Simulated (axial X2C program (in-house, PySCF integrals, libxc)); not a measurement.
**RaP⁺: from the state search to constants**

What are the state, bond length, wavenumber and bond energy of RaP⁺, and what does spin–orbit coupling change?

Computed with an in-house X2C program for linear molecules on PySCF integrals. Level: all-electron X2C, Ra dyall-cv3z, P dyall-v3z.

All values are calculated.

## Step 1: Input

The input, task.json:

```json
{
 "zs": [
  88,
  15
 ],
 "q": 1,
 "bas": [
  "dyall-cv3z",
  "dyall-v3z"
 ],
 "levels": [
  "PBE0",
  "HF",
  "PW91"
 ],
 "cc": true,
 "r0": 2.75,
 "thr": -2.0,
 "nmax": 90,
 "npts": 10,
 "nst": 2,
 "ntry": 6
}
```

Keys: zs atomic numbers; q charge; bas basis sets; levels methods (HF also brings MP2); cc coupled cluster on or off; r0 starting distance in Å; thr threshold in hartree for freezing inner shells (an s shell follows its p shell); nmax most natural virtual spinors; npts points asked for on the curve; nst determinants followed; ntry starts of the search.

Started as:

```console
$ python so2c.py task.json out
```

Spin-free means the one-electron spin-free X2C Hamiltonian; two-component (2c) means X2C with spin–orbit coupling and atomic mean-field two-electron Coulomb and Gaunt terms. Basis: Ra dyall-cv3z contracted to [15s17p11d7f1g], P dyall-v3z contracted to [8s7p2d1f]; Gaussian nuclei, density fitting. Masses: Ra 226.025 u, P 30.974 u.

Notation: σ, π±, δ± give the projection m of an orbital's angular momentum (0, ±1, ±2), α and β its spin, Λ and M_S the sums; ω is the projection of a spinor's total angular momentum and Ω the sum. Logs are in hartree.

The results follow Hamiltonian by Hamiltonian and level by level.

## Step 2: Search for the lowest determinant

PBE0 moves the distance from 2.750 Å to 3.024 Å and compares determinants there.

Spin-free determinants:

```
ΔE (eV)           state                              open shells
   0.00  M_S = 1, Λ = 0           beyond closed shells: π+α, π-α
   0.62  M_S = 1, Λ = 1  beyond closed shells: σα, π+α, π+β, π-α
   0.90  M_S = 0, Λ = 1  beyond closed shells: σβ, π+α, π+β, π-α
   0.94  M_S = 0, Λ = 2           beyond closed shells: π+α, π+β
   0.94  M_S = 0, Λ = 0           beyond closed shells: π+β, π-α
   1.64  M_S = 2, Λ = 0   beyond closed shells: 2 × σα, π+α, π-α
   2.33  M_S = 0, Λ = 0   beyond closed shells: 2 × σβ, π+α, π-α
```

Two-component determinants:

```json
{"ΔE (eV)": "0.00", "state": "Ω = 1", "open shells": "excess of +ω over −ω: ω = -1/2, ω = 3/2"}
{"ΔE (eV)": "0.59", "state": "Ω = 2", "open shells": "excess of +ω over −ω: ω = 1/2, ω = 3/2"}
{"ΔE (eV)": "0.89", "state": "Ω = 0", "open shells": "closed shell"}
{"ΔE (eV)": "0.93", "state": "Ω = 1", "open shells": "excess of +ω over −ω: 2 × ω = 1/2"}
{"ΔE (eV)": "0.99", "state": "Ω = 0", "open shells": "closed shell"}
{"ΔE (eV)": "2.32", "state": "Ω = 0", "open shells": "excess of +ω over −ω: 3 × ω = 1/2, ω = -3/2"}
{"ΔE (eV)": "2.94", "state": "Ω = 3", "open shells": "excess of +ω over −ω: 2 × ω = 3/2"}
```

## Step 3: PBE0, spin-free

State followed: M_S = 1, Λ = 0 (beyond closed shells: π+α, π-α). The scan is laid around 3.024 Å, a first estimate of the minimum, and this SCF restarts from the orbitals of the search.

Output at 3.024 Å:

```text
spin-free X2C-1e  PBE0
basis functions 225  fitting functions 1230  grid points 5086
iter        total energy     max residual
   1     -25323.398886345     4.20e-05
   2     -25323.398886351     3.69e-05
   3     -25323.398886372     4.91e-06
   4     -25323.398886372     4.30e-06
converged
one-electron -34908.10380707  Coulomb 9824.38339794  exact exchange -115.88756869  xc functional -354.78096093  nuclear repulsion 230.99005239
```

Along the bond, energies from the lowest point:

```csv
R (Å),E (eV),μ (D),HOMO (eV),LUMO (eV),iterations
2.752,0.2536,-5.39,-9.29,-6.86,11
2.843,0.0986,-5.72,-9.23,-6.68,11
2.933,0.0201,-6.01,-9.17,-6.52,11
3.024,0.0000,-6.27,-9.11,-6.37,4
3.130,0.0311,-6.50,-9.03,-6.37,13
3.236,0.1039,-6.67,-8.94,-6.42,12
3.372,0.2361,-6.75,-8.83,-6.47,13
```

Dipoles are positive if P is the positive end and refer to the centre of mass.

Outer orbitals at the reference distance:

```json
{"symmetry": "π-α", "occupied": "yes", "ε (eV)": "-23.52", "atomic character": "100% Ra p"}
{"symmetry": "π+α", "occupied": "yes", "ε (eV)": "-23.52", "atomic character": "100% Ra p"}
{"symmetry": "π-β", "occupied": "yes", "ε (eV)": "-23.48", "atomic character": "100% Ra p"}
{"symmetry": "π+β", "occupied": "yes", "ε (eV)": "-23.48", "atomic character": "100% Ra p"}
{"symmetry": "σα", "occupied": "yes", "ε (eV)": "-23.43", "atomic character": "94% Ra p, 3% P s"}
{"symmetry": "σβ", "occupied": "yes", "ε (eV)": "-23.33", "atomic character": "96% Ra p"}
{"symmetry": "σα", "occupied": "yes", "ε (eV)": "-18.93", "atomic character": "78% P s, 9% Ra p, 6% Ra d"}
{"symmetry": "σβ", "occupied": "yes", "ε (eV)": "-16.68", "atomic character": "79% P s, 7% Ra d, 7% Ra p"}
{"symmetry": "π+α", "occupied": "yes", "ε (eV)": "-10.27", "atomic character": "85% P p, 9% Ra d, 4% Ra f"}
{"symmetry": "π-α", "occupied": "yes", "ε (eV)": "-10.27", "atomic character": "85% P p, 9% Ra d, 4% Ra f"}
{"symmetry": "σα", "occupied": "yes", "ε (eV)": "-9.74", "atomic character": "74% P p, 11% Ra s, 9% Ra d"}
{"symmetry": "σβ", "occupied": "yes", "ε (eV)": "-9.11", "atomic character": "70% P p, 14% Ra s, 10% Ra d"}
{"symmetry": "π-β", "occupied": "no", "ε (eV)": "-6.37", "atomic character": "64% P p, 30% Ra d, 3% Ra p"}
{"symmetry": "π+β", "occupied": "no", "ε (eV)": "-6.37", "atomic character": "64% P p, 30% Ra d, 3% Ra p"}
{"symmetry": "σα", "occupied": "no", "ε (eV)": "-6.32", "atomic character": "74% Ra s, 16% Ra d, 5% Ra p"}
{"symmetry": "σβ", "occupied": "no", "ε (eV)": "-6.29", "atomic character": "69% Ra s, 19% Ra d, 6% Ra p"}
```

PBE0 fields in the half plane through the axis: z from -2.4 to 5.4 Å across, distance from the axis 0.15 to 2.25 Å upwards; Ra lies at z = 0 and P at z = 3.024 Å; the ELF is damped to zero where the density is low.

log10 density (e/bohr³). Ten even steps from ' ' (-4.42 ) to '@' (2.04 ):
```
      ......................::::::::::::........      
  ......::::::::::::::::::::::::::::::::::::::....    
......::::--------------::------------------::::....  
....::::----==========----------========------::::....
..::::----====++++++======--================----::::..
::::----==++++******++++========++++++++++====----::..
::::--====++**######**++======++++++**++++++==----::..
::::--==++++**%%@@%%**++++====++++##%%##++++====--::::
```

ELF. Ten even steps from ' ' (0.00 ) to '@' (0.96 ):
```
                          ..::::::..........          
              ....        ..======----==----::..      
        ....::====--..    ::++**************++--..    
  ......::==**######==..  ::**########%%%%####**--..  
....::--++**##########--..::##%%%%%%%%%%@@@@%%##**--  
::::--++**##**==--==**++::--##@@%%##++##@@@@@@%%##==..
::--==**##**--++**++--++----%%@@**  ::  **@@@@@@%%**::
----++**##++==--**--==++====%%@@::##**%%..@@@@@@%%**::
```

Re = 3.016 Å, ωe = 233.2 cm⁻¹, ωexe = 0.76 cm⁻¹, Be = 0.06804 cm⁻¹, De = 1.42 eV, μ = -6.24 D.

## Step 4: HF, spin-free

Output at 3.024 Å:

```text
spin-free X2C-1e  HF
basis functions 225  fitting functions 1230  grid points 5086
iter        total energy     max residual
   1     -25316.280631524     7.74e-01
   2     -25316.316175630     1.07e-02
   3     -25316.317061197     1.46e-02
   4     -25316.317181638     2.50e-03
   5     -25316.317202669     1.41e-03
   6     -25316.317211132     1.35e-03
   7     -25316.317214866     2.39e-04
   8     -25316.317216122     2.36e-04
   9     -25316.317216535     1.88e-04
  10     -25316.317216646     4.33e-05
  11     -25316.317216662     1.60e-05
  12     -25316.317216665     1.05e-05
  13     -25316.317216665     1.83e-06
converged
one-electron -34906.43931376  Coulomb 9822.81185788  exact exchange -463.67981316  xc functional 0.00000000  nuclear repulsion 230.99005239
```

No constants are quoted: the solution changes its character somewhere along the scan, so the fit is set aside.

## Step 5: PW91, spin-free

The SCF at the reference distance of 3.024 Å:

```text
spin-free X2C-1e  PW91
basis functions 225  fitting functions 1230  grid points 5086
iter        total energy     max residual
   1     -25326.056211336     3.42e-01
   2     -25326.061316437     7.40e-03
   3     -25326.061967699     2.75e-02
   4     -25326.062075344     1.03e-03
   5     -25326.062082091     1.94e-03
   6     -25326.062083770     1.93e-04
   7     -25326.062084178     5.55e-04
   8     -25326.062084290     3.95e-05
   9     -25326.062084311     1.29e-04
  10     -25326.062084316     5.04e-06
converged
one-electron -34908.36438472  Coulomb 9824.63325712  exact exchange 0.00000000  xc functional -473.32100911  nuclear repulsion 230.99005239
```

Re = 3.038 Å, ωe = 222.6 cm⁻¹, ωexe = 0.734 cm⁻¹, Be = 0.06704 cm⁻¹, De = 1.57 eV, μ = -5.32 D.

## Step 6: Correlated methods, spin-free

Correlated methods: 14 electrons correlated (frozen shells, counted by type: Ra 5 s, 4 p, 3 d, 1 f; P 2 s, 1 p), 272 virtual spinors in MP2, 90 natural virtuals in coupled cluster.

Output of the correlated part at 3.024 Å:

```text
correlated 14  virtual 272  natural virtual 90  E(MP2) -0.265593567  MP2 remainder -0.013832983
iter   CCSD correlation   residual
   1     -0.275847177   1.13e-01
   2     -0.282850136   4.15e-02
   3     -0.284262236   1.79e-02
   4     -0.284358011   6.87e-03
   5     -0.284378118   2.11e-03
   6     -0.284376479   9.62e-04
   7     -0.284373926   3.65e-04
   8     -0.284376128   1.25e-04
   9     -0.284375471   4.86e-05
  10     -0.284375169   1.93e-05
  11     -0.284375019   7.22e-06
  12     -0.284374985   2.94e-06
  13     -0.284374973   1.23e-06
(T) -0.010561790  T1 0.0199  D1 0.0514  max T2 0.058
```

T1 in the output is the amplitude norm over the root of the electron number; divide by √2 for the Lee–Taylor value.

MP2: No constants are quoted: the reference changes its character somewhere along the scan, so the fit is set aside.

CCSD: No constants are quoted: the reference changes its character somewhere along the scan, so the fit is set aside.

CCSD(T): No constants are quoted: the reference changes its character somewhere along the scan, so the fit is set aside.

## Step 7: A higher determinant, spin-free

State: M_S = 1, Λ = 1 (beyond closed shells: σα, π+α, π+β, π-α).

Output at the reference distance:

```text
spin-free X2C-1e  PBE0
basis functions 225  fitting functions 1230  grid points 5086
iter        total energy     max residual
   1     -25323.376223139     2.89e-05
   2     -25323.376223140     3.29e-05
   3     -25323.376223161     4.30e-06
   4     -25323.376223161     4.55e-06
converged
one-electron -34906.92638223  Coulomb 9823.20051482  exact exchange -115.88094868  xc functional -354.75945947  nuclear repulsion 230.99005239
```

```csv
R (Å),E above the lowest PBE0 point (eV)
2.752,0.475
2.843,0.473
2.933,0.524
3.024,0.617
3.130,0.760
3.236,0.930
3.372,1.170
```

Re = 2.800 Å, ωe = 274.4 cm⁻¹, Be = 0.07893 cm⁻¹, μ = -6.29 D. Te = 0.47 eV.

## Step 8: The spin-free curves together

Energy (eV) of the followed determinant, spin-free, from each level's lowest point:

```csv
R (Å),PBE0,HF (jumps),MP2 (its reference jumps),CCSD (its reference jumps),CCSD(T) (its reference jumps),PW91
2.752,0.254,0.419,0.309,0.326,0.327,0.279
2.843,0.099,0.202,0.132,0.143,0.144,0.117
2.933,0.020,0.071,0.036,0.041,0.042,0.030
3.024,0.000,0.008,0.000,0.000,0.000,0.000
3.130,0.031,0.000,0.015,0.010,0.008,0.018
3.236,0.104,0.042,0.069,0.063,0.058,0.078
3.372,0.236,0.121,0.245,0.219,0.219,0.194
```

## Step 9: PBE0, 2c

State followed: Ω = 1 (excess of +ω over −ω: ω = -1/2, ω = 3/2). The scan is laid around 3.024 Å, a first estimate of the minimum, and this SCF restarts from the orbitals of the search.

Output at 3.024 Å:

```text
two-component X2C + atomic mean field  PBE0
basis functions 225  fitting functions 1230  grid points 5086
iter        total energy     max residual
   1     -25341.119151223     7.64e-05
   2     -25341.119151224     3.53e-06
converged
one-electron -34898.55529711  Coulomb 9823.46517717  exact exchange -115.92241094  xc functional -355.02806935  nuclear repulsion 230.99005239  atomic mean-field constant -26.06860337
```

Along the bond, energies from the lowest point:

```csv
R (Å),E (eV),μ (D),HOMO (eV),LUMO (eV),iterations
2.752,0.2440,-5.36,-9.31,-6.91,13
2.843,0.0928,-5.69,-9.26,-6.73,12
2.933,0.0175,-5.97,-9.19,-6.57,11
3.024,0.0000,-6.23,-9.13,-6.44,2
3.130,0.0337,-6.46,-9.04,-6.40,13
3.236,0.1087,-6.63,-8.96,-6.44,12
3.372,0.2434,-6.71,-8.85,-6.49,13
```

Dipoles are positive if P is the positive end and refer to the centre of mass.

Outer spinors at the reference distance:

| ω | occupied | ε (eV) | atomic character | λ mixture |
| --- | --- | --- | --- | --- |
| -1/2 | yes | -27.50 | 99% Ra p | 68% π, 32% σ |
| 1/2 | yes | -27.49 | 99% Ra p | 68% π, 32% σ |
| 1/2 | yes | -21.89 | 92% Ra p, 6% P s | 69% σ, 31% π |
| 3/2 | yes | -21.85 | 100% Ra p | 100% π |
| -3/2 | yes | -21.81 | 100% Ra p | 100% π |
| -1/2 | yes | -21.78 | 96% Ra p | 69% σ, 31% π |
| 1/2 | yes | -18.89 | 75% P s, 12% Ra p, 6% Ra d | 98% σ, 2% π |
| -1/2 | yes | -16.67 | 78% P s, 7% Ra p, 7% Ra d | 100% σ |
| -1/2 | yes | -10.30 | 85% P p, 9% Ra d, 4% Ra f | 100% π |
| 3/2 | yes | -10.25 | 85% P p, 9% Ra d, 4% Ra f | 100% π |
| 1/2 | yes | -9.76 | 74% P p, 11% Ra s, 9% Ra d | 100% σ |
| -1/2 | yes | -9.13 | 70% P p, 14% Ra s, 10% Ra d | 100% σ |
| 1/2 | no | -6.44 | 51% P p, 27% Ra d, 15% Ra s | 80% π, 20% σ |
| -3/2 | no | -6.36 | 64% P p, 31% Ra d, 2% Ra f | 100% π |
| 1/2 | no | -6.32 | 59% Ra s, 19% Ra d, 16% P p | 80% σ, 20% π |
| -1/2 | no | -6.31 | 69% Ra s, 18% Ra d, 7% Ra p | 100% σ |

PBE0 fields in the half plane through the axis: z from -2.4 to 5.4 Å across, distance from the axis 0.15 to 2.25 Å upwards; Ra lies at z = 0 and P at z = 3.024 Å; the ELF is damped to zero where the density is low.

log10 density (e/bohr³). Ten even steps from ' ' (-4.42 ) to '@' (2.04 ):
```
      ......................::::::::::::........      
  ......::::::::::::::::::::::::::::::::::::::....    
......::::--------------::------------------::::....  
....::::----==========----------========------::::....
..::::----====++++++======--================----::::..
::::----==++++******++++========++++++++++====----::..
::::--====++**######**++======++++++**++++++==----::..
::::--==++++**%%@@%%**++++====++++##%%##++++====--::::
```

ELF. Ten even steps from ' ' (0.00 ) to '@' (0.96 ):
```
                          ..::::::..........          
              ....        ..--====----==----::..      
        ....::--==--..    ::++**************++--..    
  ......::==++**##**==..  ::**########%%%%####**--..  
..::::--++**##########--..::##%%%%%%%%%%@@@@%%##**--  
::::--++**##**==--==**++::--##@@%%##++##@@@@@@%%##==..
::--==**##**--++**++==++----%%@@**  ::  **@@@@@@%%**::
----++**##++==--**--==++--==%%@@::##**%%..@@@@@@%%**::
```

Re = 3.011 Å, ωe = 234.1 cm⁻¹, ωexe = 0.76 cm⁻¹, Be = 0.06827 cm⁻¹, De = 1.44 eV, μ = -6.19 D.

## Step 10: HF, 2c

The SCF at the reference distance of 3.024 Å:

```text
two-component X2C + atomic mean field  HF
basis functions 225  fitting functions 1230  grid points 5086
iter        total energy     max residual
   1     -25333.858314701     1.28e+00
   2     -25333.894073533     1.05e-02
   3     -25333.894971434     2.41e-02
   4     -25333.895092236     3.78e-03
   5     -25333.895112597     2.27e-03
   6     -25333.895120748     2.14e-03
   7     -25333.895124484     3.84e-04
   8     -25333.895125837     3.92e-04
   9     -25333.895126319     3.36e-04
  10     -25333.895126486     7.92e-05
  11     -25333.895126541     5.35e-05
  12     -25333.895126582     9.62e-05
  13     -25333.895126630     7.32e-05
  14     -25333.895126668     1.77e-05
  15     -25333.895126683     1.49e-05
  16     -25333.895126687     1.15e-05
  17     -25333.895126688     2.83e-06
converged
one-electron -34896.90416930  Coulomb 9821.90458196  exact exchange -463.81698835  xc functional 0.00000000  nuclear repulsion 230.99005239  atomic mean-field constant -26.06860337
```

No constants are quoted: the solution changes its character somewhere along the scan, so the fit is set aside.

## Step 11: PW91, 2c

The SCF at the reference distance of 3.024 Å:

```text
two-component X2C + atomic mean field  PW91
basis functions 225  fitting functions 1230  grid points 5086
iter        total energy     max residual
   1     -25343.838411177     4.11e-01
   2     -25343.843562652     6.19e-03
   3     -25343.844183256     3.04e-02
   4     -25343.844282224     1.05e-03
   5     -25343.844288598     2.15e-03
   6     -25343.844290215     1.84e-04
   7     -25343.844290597     6.25e-04
   8     -25343.844290708     3.62e-05
   9     -25343.844290729     1.48e-04
  10     -25343.844290734     8.63e-06
converged
one-electron -34898.81421155  Coulomb 9823.71471412  exact exchange 0.00000000  xc functional -473.66624231  nuclear repulsion 230.99005239  atomic mean-field constant -26.06860337
```

Re = 3.033 Å, ωe = 223.6 cm⁻¹, ωexe = 0.736 cm⁻¹, Be = 0.06729 cm⁻¹, De = 1.58 eV, μ = -5.28 D.

## Step 12: MP2 and beyond, 2c

Correlated methods: 14 electrons correlated (frozen shells, counted by type: Ra 5 s, 4 p, 3 d, 1 f; P 2 s, 1 p), 272 virtual spinors in MP2, 90 natural virtuals in coupled cluster.

Output of the correlated part at 3.024 Å:

```text
correlated 14  virtual 272  natural virtual 90  E(MP2) -0.262601749  MP2 remainder -0.014069694
iter   CCSD correlation   residual
   1     -0.272483426   1.11e-01
   2     -0.279450103   4.07e-02
   3     -0.280759167   1.72e-02
   4     -0.280852096   6.63e-03
   5     -0.280871071   2.02e-03
   6     -0.280869485   9.21e-04
   7     -0.280867350   3.57e-04
   8     -0.280869369   1.34e-04
   9     -0.280868757   6.62e-05
  10     -0.280868488   4.18e-05
  11     -0.280868240   2.95e-05
  12     -0.280868219   2.11e-05
  13     -0.280868256   1.35e-05
  14     -0.280868333   7.37e-06
  15     -0.280868351   4.33e-06
(T) -0.010269385  T1 0.0194  D1 0.0496  max T2 0.057
```

MP2: No constants are quoted: the reference changes its character somewhere along the scan, so the fit is set aside.

CCSD: No constants are quoted: the reference changes its character somewhere along the scan, so the fit is set aside.

CCSD(T): No constants are quoted: the reference changes its character somewhere along the scan, so the fit is set aside.

## Step 13: A higher determinant, 2c

State: Ω = 2 (excess of +ω over −ω: ω = 1/2, ω = 3/2).

Output at the reference distance:

```text
two-component X2C + atomic mean field  PBE0
basis functions 225  fitting functions 1230  grid points 5086
iter        total energy     max residual
   1     -25341.097293366     9.75e-05
   2     -25341.097293368     6.14e-06
converged
one-electron -34897.40860159  Coulomb 9822.31190464  exact exchange -115.91557727  xc functional -355.00646816  nuclear repulsion 230.99005239  atomic mean-field constant -26.06860337
```

```csv
R (Å),E above the lowest PBE0 point (eV)
2.752,0.439
2.843,0.442
2.933,0.499
3.024,0.595
3.130,0.742
3.236,0.915
3.372,1.154
```

No constants are quoted: the lowest point is the short end of the scan.

## Step 14: The 2c curves together

Energy (eV) of the followed determinant, 2c, from each level's lowest point:

```csv
R (Å),PBE0,HF (jumps),MP2 (its reference jumps),CCSD (its reference jumps),CCSD(T) (its reference jumps),PW91
2.752,0.244,0.405,0.303,0.317,0.318,0.269
2.843,0.093,0.192,0.128,0.137,0.139,0.111
2.933,0.017,0.066,0.034,0.038,0.039,0.027
3.024,0.000,0.006,0.000,0.000,0.000,0.000
3.130,0.034,0.000,0.017,0.013,0.011,0.021
3.236,0.109,0.044,0.073,0.068,0.063,0.083
3.372,0.243,0.126,0.255,0.224,0.224,0.202
```

The whole job took 3.6 min on 1 thread of Arm Neoverse V2, shared host; peak memory 0.97 GiB.

## Step 15: What came out

Lowest determinant that the search found at its distance, spin-free: M_S = 1, Λ = 0 (beyond closed shells: π+α, π-α).

Lowest determinant that the search found at its distance, 2c: Ω = 1 (excess of +ω over −ω: ω = -1/2, ω = 3/2).

```
Hamiltonian  level  Re (Å)  ωe (cm⁻¹)  De (eV)  μ (D)
  spin-free   PBE0   3.016      233.2     1.42  -6.24
  spin-free   PW91   3.038      222.6     1.57  -5.32
         2c   PBE0   3.011      234.1     1.44  -6.19
         2c   PW91   3.033      223.6     1.58  -5.28
```

Dipoles are positive if P is the positive end and refer to the centre of mass. No constants: spin-free HF (the solution changes its character somewhere along the scan, so the fit is set aside); spin-free MP2 (the reference changes its character somewhere along the scan, so the fit is set aside); spin-free CCSD (the reference changes its character somewhere along the scan, so the fit is set aside); spin-free CCSD(T) (the reference changes its character somewhere along the scan, so the fit is set aside); 2c HF (the solution changes its character somewhere along the scan, so the fit is set aside); 2c MP2 (the reference changes its character somewhere along the scan, so the fit is set aside); 2c CCSD (the reference changes its character somewhere along the scan, so the fit is set aside); 2c CCSD(T) (the reference changes its character somewhere along the scan, so the fit is set aside).

Time per point (s) on 1 thread of Arm Neoverse V2, shared host (2c runs); the times are rough: PBE0 1.4, PW91 0.48.

**Reading.** At PBE0, going from spin-free to two-component changes Re by -5 mÅ, ωe by +0.4 %; the spin-free picture holds up (part of it comes from the scalar share of the two-electron terms). It costs about 1.7 times the time. De moves by +0.01 eV; both De rest on single-determinant atoms, which can miss part of an open shell's spin–orbit lowering.

De refers to Ra+ + P, each in the lowest determinant found, which need not be this curve's own limit. Each curve is one determinant whose occupation by symmetry is held fixed; it was picked as the lowest of a PBE0 search that is not exhaustive. De is counted from the lowest determinant-based energies of the atoms at the same level, without counterpoise correction. Density functionals use the spin component along the axis (collinear). With several unpaired electrons one determinant need not be a pure state.
